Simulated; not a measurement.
**Ta3Se2: a trial structure relaxed**

Aim: relax Ta3Se2 from this start, Ni3S2 type (R32, No. 155), and see where it ends.

Method: DFT r2SCAN, scalar-relativistic, plane waves, PAW.

## 1. The system as given

The structure is trigonal, space group R32 (No. 155). Conventional cell: a = 6.450 Å, b = 6.450 Å, c = 8.012 Å, α = 90.00°, β = 90.00°, γ = 120.00°. Ta (site symmetry 2) is surrounded by 4 Se at 2.54 to 2.58 Å and 4 Ta at 2.81 to 2.85 Å. Around Se (site symmetry 3) lie 6 Ta at 2.54 to 2.58 Å.

Coordinates:

```
Ta Se
1.0
     3.22504    1.86197    2.67062
    -3.22504    1.86197    2.67062
     0.00000   -3.72395    2.67062
Ta Se
3 2
Direct
  0.50000 0.24490 0.75510
  0.75510 0.50000 0.24490
  0.24490 0.75510 0.50000
  0.25210 0.25210 0.25210
  0.74790 0.74790 0.74790
```

## 2. Probe: one point at the start

Contents of input.yaml:

```yaml
crystal:
  lattice:
    - [3.2250351549, 1.8619749149, 2.670615223]
    - [-3.2250351549, 1.8619749149, 2.670615223]
    - [0.0, -3.7239498296, 2.670615223]
  atoms:
    - { symbol: Ta, position: [0.5, 0.2449, 0.7551] }
    - { symbol: Ta, position: [0.7551, 0.5, 0.2449] }
    - { symbol: Ta, position: [0.2449, 0.7551, 0.5] }
    - { symbol: Se, position: [0.2521, 0.2521, 0.2521] }
    - { symbol: Se, position: [0.7479, 0.7479, 0.7479] }
basis:
  ecutwfc: 500
kpoints:
  mp_grid: { grid: [6, 6, 6] }
hamiltonian:
  xc: r2scan
scf:
  occupations: { method: gaussian, width: 0.1 }
  lower_state_search: "off"
output:
  forces: true
  stress: true
  eigenvalues: true
```

The program printed (excerpt; [...] marks lines left out):

```text
Warning: RAYON_NUM_THREADS=1 ignored (pool sized by the plan → 1); use --threads N
[...]
Pseudopotentials: kind: paw
Pseudopotential: Ta, paw, valence charge 13, recommended cutoff 500 eV (meta_gga), Ta.paw
Pseudopotential: Se, paw, valence charge 16, recommended cutoff 500 eV (meta_gga), Se.paw
Functional definition: r2SCAN
[...]
Crystal: 5 atoms, lattice volume = 96.221 Å³
Basis set: ecut = 500 eV, 2481 PW (Γ), exchange–correlation on 144×144×144 points (64 copies of the dense FFT grid, shifted against one another)
Bands: 43, of which v1, the nominal top of the filled ones, is band 36 counted from 1 (35 counted from 0)
Symmetry: 6 space group operations
[...]
SCF converged after 8 iterations
Free energy (F): -40786.319549 eV
[...]
E sigma→0 (E₀):  -40786.303974 eV
Entropy (-TS):   -0.031150 eV (-6.230 meV/atom)
Fermi energy:    15.958662 eV
[...]
--- Forces (eV/Å), atoms counted from 1 ---
  atom   1  Ta     0.31038843    -0.53760854     0.00000000
  atom   2  Ta     0.31038843     0.53760854    -0.00000000
  atom   3  Ta    -0.62077687     0.00000000     0.00000000
  atom   4  Se     0.00000000    -0.00000000    -0.83177994
  atom   5  Se     0.00000000     0.00000000     0.83177994
[...]
--- Stress (GPa, compression-positive) ---
       14.649192      -0.000000       0.000000
        0.000000      14.649192       0.000000
        0.000000       0.000000      21.067879
  P = ⅓ Tr σ = 16.7888 GPa (167.888 kbar)
--- Band table (eV; the first three rows and the last of 32) ---
[...]
```

Run time: 60 s. Hardware: 1 thread of an Arm CPU, shared host; peak memory 0.55 GiB.

The probe gives pressure 16.8 GPa, largest force 0.83 eV/Å, gap on this mesh none (metal). With stress or forces this large, a rough relaxation on a coarse mesh goes ahead of the careful one.

(Part 1 of 3 ends here.)
